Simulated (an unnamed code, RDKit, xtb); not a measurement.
**C3H9OSi: from the formula to a structure**

Only the formula C3H9OSi is given (odd number of electrons). Aim: find the structure of lowest free energy at 298.15 K, then its properties.

The funnel: GFN2-xTB relaxations, single points with a density functional, relaxations at B3LYP/6-31G*, harmonic vibrations, and a last energy at a higher level. All values are calculated.

5 further runs of the same task are left out: 5 set aside as unsound or not needed.

### Step 1. Possible bonding patterns

A program enumerates the bonding patterns with one Lewis structure each (two rings at most, one unusual centre or charged pair), with their diastereomers. O–O, O–halogen and N–halogen bonds and N–N–N chains are not drawn. That gives 92 candidates.

c012 [CH2][SiH2]OCC; c024 C[SiH2]C[CH]O; c050 C[C@H](O)C[SiH2]; c069 CC(C)[SiH]O; c070 [CH2][C@H]([SiH3])CO; c073 [CH2][C@H](O)C[SiH3]; c074 [CH2]O[SiH](C)C; c084 [CH2][Si](C)(C)O; c085 CC[C@H]([O])[SiH3]; c098 [CH2]O[C@H](C)[SiH3]; c108 [CH2][Si@H](O)CC; c117 [CH2]C[Si@H](C)O; c162 C[C@H]([SiH3])[CH]O; c195 CC(C)([O])[SiH3]; c218 [CH2]OCC[SiH3]; c228 CCCO[SiH2]; c248 CCC[SiH2][O]; c249 CO[CH][SiH2]C; c265 CC[CH]O[SiH3]; c284 C[SiH]CCO; c295 CO[CH]C[SiH3]; c297 [CH2]C[SiH2]OC; c304 CCC[SiH]O; c306 CC[Si@H](C)[O]; c308 C[C](O)C[SiH3]; c325 C[Si](C)(C)[O]; c361 CO[Si](C)C; c367 CO[C](C)[SiH3]; c378 C[CH]CO[SiH3]; c381 [CH2]CC[SiH2]O; c385 OCCC[SiH2]; c391 C[C@H]([O])C[SiH3]; c401 C[CH][C@H](O)[SiH3]; c406 C[SiH2][C](C)O; c407 [CH2][C@H](O)[SiH2]C; c410 C[CH][Si@H](C)O; c448 C[C@H]([SiH3])C[O]; c456 CCOC[SiH2]; c459 [CH2][SiH2]CCO; c468 [O]CCC[SiH3]; and 52 more.

Candidates are built by distance geometry, with a force field where one applies, in up to four conformers (letters a to d).

### Step 2. First filter: tight binding

All 171 starts are relaxed the same way. One of them, c513a (enumerated, embedded by distance geometry and MMFF94), in full:

start.xyz reads:

```xyz
14
c513a
C     -0.555564    -0.470513     1.397148
C     -0.139197     0.573508     0.407690
C     -0.812376     0.718216    -0.922275
O     -0.798507    -0.494899    -1.591064
Si     0.934042     1.958400     0.989081
H      0.029974    -0.508899     2.239646
H     -1.627781    -0.357684     1.617898
H     -0.524575    -1.467257     0.899911
H      2.313392     1.729882     0.454382
H      0.444163     3.254912     0.495180
H      1.014979     1.954796     2.469533
H     -0.370446     1.490258    -1.586748
H     -1.871025     0.972309    -0.742123
H      0.186267    -0.769642    -1.601454
```

Started as:

```console
$ xtb start.xyz --gfn 2 --opt --uhf 1
```

The program printed, shortened:

```text
* xtb version 6.7.1
[...]
          :  # basis functions                  35          :
[...]
          :  # electrons                        31          :
[...]
          :  Hamiltonian                  GFN2-xTB          :
[...]
          :  net charge                          0          :
          :  unpaired electrons                  1          :
[...]
   *** convergence criteria satisfied after 12 iterations ***
[...]
   *** GEOMETRY OPTIMIZATION CONVERGED AFTER 19 ITERATIONS ***
[...]
   *** convergence criteria satisfied after 3 iterations ***
[...]
         ::                     SUMMARY                     ::
         :::::::::::::::::::::::::::::::::::::::::::::::::::::
         :: total energy             -16.725937227900 Eh    ::
         :: gradient norm              0.000701163676 Eh/a0 ::
         :: HOMO-LUMO gap              3.996803493094 eV    ::
         ::.................................................::
         :: SCC energy               -16.909418936068 Eh    ::
         :: -> isotropic ES            0.034958916772 Eh    ::
         :: -> anisotropic ES          0.004961095207 Eh    ::
         :: -> anisotropic XC          0.005454499216 Eh    ::
         :: -> dispersion             -0.008305774564 Eh    ::
         :: repulsion energy           0.183481708168 Eh    ::
         :: add. restraining           0.000000000000 Eh    ::
         :: total charge              -0.000000000000 e     ::
         :::::::::::::::::::::::::::::::::::::::::::::::::::::
[...]
        16        1.0000           -0.3195203              -8.6946 (HOMO)
        17                         -0.1726405              -4.6978 (LUMO)
[...]
          | TOTAL ENERGY              -16.725937227900 Eh   |
          | GRADIENT NORM               0.000701163676 Eh/α |
          | HOMO-LUMO GAP               3.996803493094 eV   |
           -------------------------------------------------
[...]
```

### Step 3. The minima found

171 of the 171 relaxations converged; 6 ended on a minimum already found. 165 distinct structures remain, the lowest 22 here:

```csv
label,start,SMILES after,spin,energy (kcal/mol),note
c195a,drawn,C[C](C)O[SiH3],doublet,0.0,bonds changed
c537a,drawn,[CH3][CH]([CH3])[SiH2][O] ‡,doublet,1.6,
c478a,drawn,CC(C)O[SiH2],doublet,1.9,
c930a,drawn,C[C](C)O[SiH3],doublet,2.3,
c228a,drawn,CCCO[SiH2],doublet,3.9,
c228b,drawn,CCCO[SiH2],doublet,4.1,
c085a,drawn,CC[CH]O[SiH3],doublet,4.8,bonds changed
c265b,drawn,CC[CH]O[SiH3],doublet,6.1,
c265a,drawn,CC[CH]O[SiH3],doublet,6.1,
c248b,drawn,[CH3][CH2][CH2][SiH2][O] ‡,doublet,6.8,
c248a,drawn,[CH3][CH2][CH2][SiH2][O] ‡,doublet,7.1,
c871a,drawn,C[C](C)[SiH2]O,doublet,8.5,
c069a,drawn,CC(C)[SiH]O,doublet,8.7,
c304a,drawn,CCC[SiH]O,doublet,8.8,
c304b,drawn,CCC[SiH]O,doublet,9.5,
c069b,drawn,CC(C)[SiH]O,doublet,9.9,
c935b,drawn,CCO[SiH]C,doublet,10.7,
c935a,drawn,CCO[SiH]C,doublet,10.8,
c980a,drawn,C[CH]O[SiH2]C,doublet,12.2,bonds changed
c306b,drawn,[CH3][CH2][SiH]([CH3])[O] ‡,doublet,12.3,
c958a,drawn,C[CH]O[SiH2]C,doublet,12.7,
c306a,drawn,[CH3][CH2][SiH]([CH3])[O] ‡,doublet,12.7,
```

‡ marks the bonded skeleton alone, with all bonds drawn single: no Lewis structure was assigned that passes a check against the bond lengths.

GFN2-xTB has no spin polarisation, so it can't rank spin states and is rough for open shells.

### Step 4. Screening with a density functional

A choice of the minima (the low ones first, few conformers of a pattern, up to a cap) and the lowest that fell apart get a single point at r2SCAN-D4/def2-SVP on the tight-binding geometry, and one at HF/STO-3G for comparison. Within 40 kcal/mol but not screened, among others: c265a, c935a, c980a, c306b, c958a, c306a, c958b, c378a, c378b, c879a and 43 more. The first, c195a:

input.yaml reads:

```yaml
crystal:
  periodic: [false, false, false]
  atoms:
    - symbol: C
      position_ang: [-0.523123, -0.443527, 1.794933]
    - symbol: C
      position_ang: [0.435917, -0.042438, 0.733883]
    - symbol: C
      position_ang: [0.137514, 1.079740, -0.196560]
    - symbol: O
      position_ang: [1.403866, -0.894492, 0.344281]
    - symbol: Si
      position_ang: [2.007364, -2.304439, 0.866152]
    - symbol: H
      position_ang: [0.004807, -0.927057, 2.616716]
    - symbol: H
      position_ang: [-1.268776, -1.157674, 1.421738]
    - symbol: H
      position_ang: [-1.052574, 0.428734, 2.171326]
    - symbol: H
      position_ang: [-0.691810, 0.838827, -0.873721]
    - symbol: H
      position_ang: [1.013509, 1.295963, -0.803421]
    - symbol: H
      position_ang: [-0.144895, 1.973471, 0.359196]
    - symbol: H
      position_ang: [2.592604, -2.179715, 2.208127]
    - symbol: H
      position_ang: [3.001478, -2.528549, -0.170597]
    - symbol: H
      position_ang: [0.971544, -3.342268, 0.928328]
basis:
  gaussian: {orbitals: def2-SVP}
hamiltonian: {xc: r2scan, dispersion: d4}
magnetization: {spin_polarized: true, initial_magnetization: 1}
scf: {lower_state_search: "off"}
```

Started as:

```console
$ dft run input.yaml --threads 2 --pin off --max-ram 4350MiB --events-out events.jsonl --progress --plain --runs-dir runs
```

The program printed, shortened:

```text
Warning: RAYON_NUM_THREADS=2 ignored (pool sized by the plan → 2); use --threads N
Functional definition: r2SCAN
  name "r2SCAN"
[...]
1335 factors; their error is unknown
[...]
mean field -13171.42793732 eV, -484.0410487819 hartree, gradient 7.9e-6 eV, S^2 0.756034; 0 other end points of the search recorded, 0 dependent functions left out
reference -13171.42795047 eV, -484.0410492651 hartree; 25, 24 occupied and 94, 95 virtual orbitals, 1335 factors
Total energy: -13171.50034412 eV, -484.0437096827 hartree
Checks for a lower state left out: stability, starts, cluster_reference, orbital_swaps, neighbouring_geometries, increment
```

Wall time 4.2 s (2 threads of Arm Neoverse V1, shared host).

Relative energies in kcal/mol, each column from its lowest structure that stays in one piece:

```csv
label,SMILES,spin,GFN2-xTB,HF/STO-3G,r2SCAN-D4/def2-SVP
c304b,CCC[SiH]O,doublet,9.5,4.6,0.0
c069b,CC(C)[SiH]O,doublet,9.9,6.3,0.5
c871a,C[C](C)[SiH2]O,doublet,8.5,3.4,1.2
c304a,CCC[SiH]O,doublet,8.8,7.0,1.6
c069a,CC(C)[SiH]O,doublet,8.7,8.7,2.4
c935b,CCO[SiH]C,doublet,10.7,0.0,3.8
c478a,CC(C)O[SiH2],doublet,1.9,10.9,11.3
c195a,C[C](C)O[SiH3],doublet,0.0,4.5,14.7
c228b,CCCO[SiH2],doublet,4.1,12.7,15.5
c228a,CCCO[SiH2],doublet,3.9,12.6,16.0
c930a,C[C](C)O[SiH3],doublet,2.3,7.2,17.7
c265b,CC[CH]O[SiH3],doublet,6.1,8.2,20.9
c085a,CC[CH]O[SiH3],doublet,4.8,9.2,20.9
c537a,[CH3][CH]([CH3])[SiH2][O] ‡,doublet,1.6,29.4,29.2
c248a,[CH3][CH2][CH2][SiH2][O] ‡,doublet,7.1,19.7,31.2
c248b,[CH3][CH2][CH2][SiH2][O] ‡,doublet,6.8,21.2,31.5
```

‡ marks the bonded skeleton alone, with all bonds drawn single: no Lewis structure was assigned that passes a check against the bond lengths.

Measured from c304b, GFN2-xTB misplaces c537a by 37 kcal/mol against r2SCAN-D4/def2-SVP, so minima dropped on its energies alone could hide the lowest isomer.

### Step 5. Relaxing the best candidates

6 candidates are relaxed at B3LYP/6-31G* (chosen among the lowest in one piece). The first, c304b:

input.yaml reads:

```yaml
basis:
  gaussian: {orbitals: 6-31G_st_-spherical.json}
crystal:
  periodic: [false, false, false]
  atoms:
    - {symbol: C, position_ang: [-2.246267, -1.869365, 2.283964]}
    - {symbol: C, position_ang: [-2.099061, -1.547860, 0.800665]}
    - {symbol: C, position_ang: [-1.561415, -0.140274, 0.572320]}
    - {symbol: O, position_ang: [-0.536510, 1.704523, -1.463278]}
    - {symbol: Si, position_ang: [-1.296987, 0.260155, -1.271814]}
    - {symbol: H, position_ang: [-2.637442, -2.874868, 2.423603]}
    - {symbol: H, position_ang: [-2.928170, -1.166983, 2.759727]}
    - {symbol: H, position_ang: [-1.282944, -1.803193, 2.786216]}
    - {symbol: H, position_ang: [-1.424637, -2.273089, 0.340006]}
    - {symbol: H, position_ang: [-3.069898, -1.648546, 0.310429]}
    - {symbol: H, position_ang: [-2.241722, 0.577649, 1.038392]}
    - {symbol: H, position_ang: [-0.602119, -0.038595, 1.092528]}
    - {symbol: H, position_ang: [-0.362800, -0.616731, -1.964429]}
    - {symbol: H, position_ang: [-0.829275, 2.500162, -1.029332]}
magnetization: {spin_polarized: true, initial_magnetization: 1}
relax: {f_tol: 0.003}
hamiltonian: {xc: {name: B3LYP}}
```

The basis set 6-31G* is read from a file made from the Basis Set Exchange's data (not shown).

Started as:

```console
$ dft run input.yaml --threads 2 --pin off --max-ram 4350MiB --events-out events.jsonl --progress --plain --runs-dir runs
```

The program printed:

```text
Warning: RAYON_NUM_THREADS=2 ignored (pool sized by the plan → 2); use --threads N
The last accepted step is kept in runs//last_step.txt (removed where the run ends without a failure and the disk answers)
Functional definition: B3LYP
  name "B3LYP"
  parameter a0 = 0.2
  parameter ax = 0.72
  parameter ac = 0.81
  exchange = (1 - a0 - ax)*slater_x + ax*b88_x + a0*exact_x
  correlation = (1 - ac)*vwn_rpa_c + ac*lyp_c
1112 factors; integrals over basis functions are off by at most 5.6e-4 eV
mean field evaluation 1: about -13171.3119 eV, gradient 5.0e1 eV
mean field evaluation 2: about -13158.3090 eV, gradient 7.4e1 eV
mean field evaluation 4: about -13182.0841 eV, gradient 3.5e0 eV
mean field evaluation 8: about -13182.1791 eV, gradient 6.3e-2 eV
mean field evaluation 16: about -13182.1791 eV, gradient 5.8e-5 eV
mean field -13182.17911152 eV, -484.4361471464 hartree, gradient 5.8e-5 eV, S^2 0.751177; 0 other end points of the search recorded, 0 dependent functions left out
the calculation of the forces begins
reference -13182.17935690 eV, -484.4361561639 hartree; 25, 24 occupied and 67, 68 virtual orbitals, 1112 factors
relax step   1: F+E_penalty+E_count = -13182.17911152 eV  Δ(F+E_penalty+E_count) = +0.000e0 eV  max|allowed force component| = 9.123e-1 eV/Å  Δτ_max = 0.0000 Å  (28 SCF iters, accepted)
these checks for a lower state are left out or cut short: starts, cluster_reference, orbital_swaps, neighbouring_geometries, increment
1112 factors; integrals over basis functions are off by at most 6.0e-4 eV
mean field -13182.25601781 eV, -484.4389734006 hartree, gradient 1.9e-5 eV, S^2 0.751189; 0 other end points of the search recorded, 0 dependent functions left out
the calculation of the forces begins
reference -13182.25626401 eV, -484.4389824481 hartree; 25, 24 occupied and 67, 68 virtual orbitals, 1112 factors
relax step   2: F+E_penalty+E_count = -13182.25601781 eV  Δ(F+E_penalty+E_count) = -7.691e-2 eV  max|allowed force component| = 4.933e-1 eV/Å  Δτ_max = 0.0952 Å  (31 SCF iters, accepted)
these checks for a lower state are left out or cut short: starts, cluster_reference, orbital_swaps, neighbouring_geometries, increment
1112 factors; integrals over basis functions are off by at most 6.1e-4 eV
mean field -13182.26910038 eV, -484.4394541761 hartree, gradient 1.7e-5 eV, S^2 0.751194; 0 other end points of the search recorded, 0 dependent functions left out
the calculation of the forces begins
reference -13182.26934659 eV, -484.4394632240 hartree; 25, 24 occupied and 67, 68 virtual orbitals, 1112 factors
relax step   3: F+E_penalty+E_count = -13182.26910038 eV  Δ(F+E_penalty+E_count) = -1.308e-2 eV  max|allowed force component| = 3.348e-1 eV/Å  Δτ_max = 0.0635 Å  (31 SCF iters, accepted)
[... from here on, the SCF cycles and remarks between the steps are left out ...]
relax step   4: F+E_penalty+E_count = -13182.27600450 eV  Δ(F+E_penalty+E_count) = -6.904e-3 eV  max|allowed force component| = 2.219e-1 eV/Å  Δτ_max = 0.0353 Å  (31 SCF iters, accepted)
relax step   5: F+E_penalty+E_count = -13182.27891407 eV  Δ(F+E_penalty+E_count) = -2.910e-3 eV  max|allowed force component| = 5.992e-2 eV/Å  Δτ_max = 0.0287 Å  (32 SCF iters, accepted)
relax step   6: F+E_penalty+E_count = -13182.27868312 eV  Δ(F+E_penalty+E_count) = +2.309e-4 eV  max|allowed force component| = 8.864e-2 eV/Å  Δτ_max = 0.0187 Å  (27 SCF iters, rejected (line search))
relax step   7: F+E_penalty+E_count = -13182.27925377 eV  Δ(F+E_penalty+E_count) = -3.397e-4 eV  max|allowed force component| = 7.984e-3 eV/Å  Δτ_max = 0.0091 Å  (25 SCF iters, accepted)
relax step   8: F+E_penalty+E_count = -13182.27930099 eV  Δ(F+E_penalty+E_count) = -4.722e-5 eV  max|allowed force component| = 5.911e-3 eV/Å  Δτ_max = 0.0049 Å  (24 SCF iters, accepted)
relax step   9: F+E_penalty+E_count = -13182.27934394 eV  Δ(F+E_penalty+E_count) = -4.295e-5 eV  max|allowed force component| = 7.508e-3 eV/Å  Δτ_max = 0.0077 Å  (25 SCF iters, accepted)
relax step  10: F+E_penalty+E_count = -13182.27913742 eV  Δ(F+E_penalty+E_count) = +2.065e-4 eV  max|allowed force component| = 4.634e-2 eV/Å  Δτ_max = 0.0058 Å  (25 SCF iters, rejected (line search))
relax step  11: F+E_penalty+E_count = -13182.27935812 eV  Δ(F+E_penalty+E_count) = -1.418e-5 eV  max|allowed force component| = 1.641e-3 eV/Å  Δτ_max = 0.0028 Å  (22 SCF iters, accepted)
relax step  12: F+E_penalty+E_count = -13182.27936911 eV  Δ(F+E_penalty+E_count) = -1.099e-5 eV  max|allowed force component| = 1.933e-3 eV/Å  Δτ_max = 0.0062 Å  (25 SCF iters, accepted)
these checks for a lower state are left out or cut short: starts, cluster_reference, orbital_swaps, neighbouring_geometries, increment
1112 factors; integrals over basis functions are off by at most 6.1e-4 eV
mean field -13182.27937157 eV, -484.4398316352 hartree, gradient 1.2e-5 eV, S^2 0.751198; 0 other end points of the search recorded, 0 dependent functions left out
the calculation of the forces begins
reference -13182.27961679 eV, -484.4398406471 hartree; 25, 24 occupied and 67, 68 virtual orbitals, 1112 factors
relax step  13: F+E_penalty+E_count = -13182.27937157 eV  Δ(F+E_penalty+E_count) = -2.461e-6 eV  max|allowed force component| = 2.654e-3 eV/Å  Δτ_max = 0.0032 Å  (26 SCF iters, accepted)
1112 factors; integrals over basis functions are off by at most 6.1e-4 eV
mean field evaluation 96: about -13181.5798 eV, gradient 1.2e1 eV
mean field -13182.27937157 eV, -484.4398316352 hartree, gradient 1.2e-5 eV, S^2 0.751198; 1 other end points of the search recorded, 0 dependent functions left out
the calculation of the forces begins
reference -13182.27961679 eV, -484.4398406471 hartree; 25, 24 occupied and 67, 68 virtual orbitals, 1112 factors
Total energy: -13182.27961679 eV, -484.4398406471 hartree
Atom 0 at    -2.252515    -1.903572     2.284664 Å, force     0.000346     0.000912     0.001045 eV/Å
Atom 1 at    -2.104338    -1.537829     0.802735 Å, force    -0.000064    -0.000258    -0.002654 eV/Å
Atom 2 at    -1.544246    -0.119240     0.587071 Å, force    -0.000921    -0.000789     0.001901 eV/Å
Atom 3 at    -0.461250     1.760691    -1.477521 Å, force     0.000182    -0.000784     0.000625 eV/Å
Atom 4 at    -1.278123     0.307823    -1.253493 Å, force     0.000497    -0.001812    -0.000602 eV/Å
Atom 5 at    -2.654075    -2.916457     2.407447 Å, force     0.000174     0.000338    -0.000460 eV/Å
Atom 6 at    -2.930926    -1.209772     2.796226 Å, force     0.000215    -0.000148     0.000041 eV/Å
Atom 7 at    -1.285120    -1.861930     2.799941 Å, force    -0.000351    -0.000008     0.000124 eV/Å
Atom 8 at    -1.448063    -2.270801     0.313697 Å, force    -0.000245     0.000179     0.000270 eV/Å
Atom 9 at    -3.081134    -1.626943     0.308016 Å, force     0.000412    -0.000315    -0.000010 eV/Å
Atom 10 at    -2.211219     0.619864     1.052143 Å, force     0.000360     0.000543    -0.000011 eV/Å
Atom 11 at    -0.570178    -0.017115     1.090825 Å, force     0.000202     0.000539     0.000142 eV/Å
Atom 12 at    -0.372631    -0.711482    -1.869073 Å, force    -0.000620     0.000586    -0.000570 eV/Å
Atom 13 at    -0.925427     2.549748    -1.163682 Å, force    -0.000188     0.001018     0.000160 eV/Å
Dipole moment:    -0.242832     0.103562     0.307220 e Å
```

Run time: 57 s. Hardware: 2 threads of Arm Neoverse V1, shared host.

Energy change by step (eV): 0.0000, -0.0769, -0.0900, -0.0969, -0.0998, -0.0996, -0.1001, -0.1002, -0.1002, -0.1000, -0.1002, -0.1003, -0.1003.

After the run. Bond lengths: C1–C2 1.534 Å, C2–C3 1.540 Å, C3–Si5 1.908 Å, O4–Si5 1.682 Å, C1–H6 1.096 Å, C1–H7 1.097 Å, C1–H8 1.097 Å, C2–H9 1.099 Å, C2–H10 1.099 Å, C3–H11 1.099 Å, C3–H12 1.101 Å, Si5–H13 1.496 Å, O4–H14 0.968 Å. Some angles: C1–C2–C3 113.0°, C2–C3–Si5 113.1°, C3–Si5–O4 112.9°, C1–C2–H9 109.2°, C1–C2–H10 109.3°, C3–C2–H9 109.6°, C3–C2–H10 109.6°, C2–C1–H6 111.3°, C2–C1–H7 111.1°, C2–C1–H8 111.1°.

### Step 6. Ranking at B3LYP/6-31G*

```csv
label,spin,r2SCAN-D4/def2-SVP (kcal/mol),"B3LYP/6-31G*, relaxed (kcal/mol)",time
c304a,doublet,1.6,0.0,95 s
c935b,doublet,3.8,0.1,75 s
c304b,doublet,0.0,0.4,57 s
c069a,doublet,2.4,1.4,2.1 min
c069b,doublet,0.5,1.7,56 s
c871a,doublet,1.2,2.3,2.2 min
```

c304a: Bond lengths: C1–C2 1.534 Å, C2–C3 1.544 Å, C3–Si5 1.893 Å, O4–Si5 1.681 Å, C1–H6 1.097 Å, C1–H7 1.097 Å, C1–H8 1.097 Å, C2–H9 1.098 Å, C2–H10 1.097 Å, C3–H11 1.098 Å, C3–H12 1.100 Å, Si5–H13 1.509 Å, O4–H14 0.968 Å. Some angles: C1–C2–C3 112.7°, C2–C3–Si5 113.9°, C3–Si5–O4 106.2°, C1–C2–H9 109.4°, C1–C2–H10 109.6°, C3–C2–H9 109.5°, C3–C2–H10 109.2°, C2–C1–H6 111.2°, C2–C1–H7 111.3°, C2–C1–H8 111.1°.

c935b: Bond lengths: C1–C2 1.521 Å, C2–O4 1.426 Å, C3–Si5 1.890 Å, O4–Si5 1.672 Å, C1–H6 1.095 Å, C1–H7 1.096 Å, C1–H8 1.095 Å, C2–H9 1.101 Å, C2–H10 1.099 Å, Si5–H11 1.508 Å, C3–H12 1.097 Å, C3–H13 1.096 Å, C3–H14 1.095 Å. Some angles: C1–C2–O4 109.0°, C2–O4–Si5 124.0°, C3–Si5–O4 106.8°, C1–C2–H9 110.3°, C1–C2–H10 110.3°, O4–C2–H9 110.3°, O4–C2–H10 109.5°, C2–C1–H6 110.4°, C2–C1–H7 110.4°, C2–C1–H8 110.6°.

c304b: Bond lengths: C1–C2 1.534 Å, C2–C3 1.540 Å, C3–Si5 1.908 Å, O4–Si5 1.682 Å, C1–H6 1.096 Å, C1–H7 1.097 Å, C1–H8 1.097 Å, C2–H9 1.099 Å, C2–H10 1.099 Å, C3–H11 1.099 Å, C3–H12 1.101 Å, Si5–H13 1.496 Å, O4–H14 0.968 Å. Some angles: C1–C2–C3 113.0°, C2–C3–Si5 113.1°, C3–Si5–O4 112.9°, C1–C2–H9 109.2°, C1–C2–H10 109.3°, C3–C2–H9 109.6°, C3–C2–H10 109.6°, C2–C1–H6 111.3°, C2–C1–H7 111.1°, C2–C1–H8 111.1°.

c069a: Bond lengths: C1–C2 1.539 Å, C2–C3 1.542 Å, C2–Si5 1.905 Å, O4–Si5 1.682 Å, C1–H6 1.098 Å, C1–H7 1.098 Å, C1–H8 1.096 Å, C2–H9 1.099 Å, C3–H10 1.099 Å, C3–H11 1.097 Å, C3–H12 1.095 Å, Si5–H13 1.510 Å, O4–H14 0.968 Å. Some angles: C1–C2–C3 111.7°, C1–C2–Si5 110.7°, C3–C2–Si5 110.6°, C2–Si5–O4 106.5°, C1–C2–H9 108.5°, C3–C2–H9 108.3°, Si5–C2–H9 106.9°, C2–C1–H6 110.7°, C2–C1–H7 111.4°, C2–C1–H8 112.0°.

(Continued in part 2 of 2.)
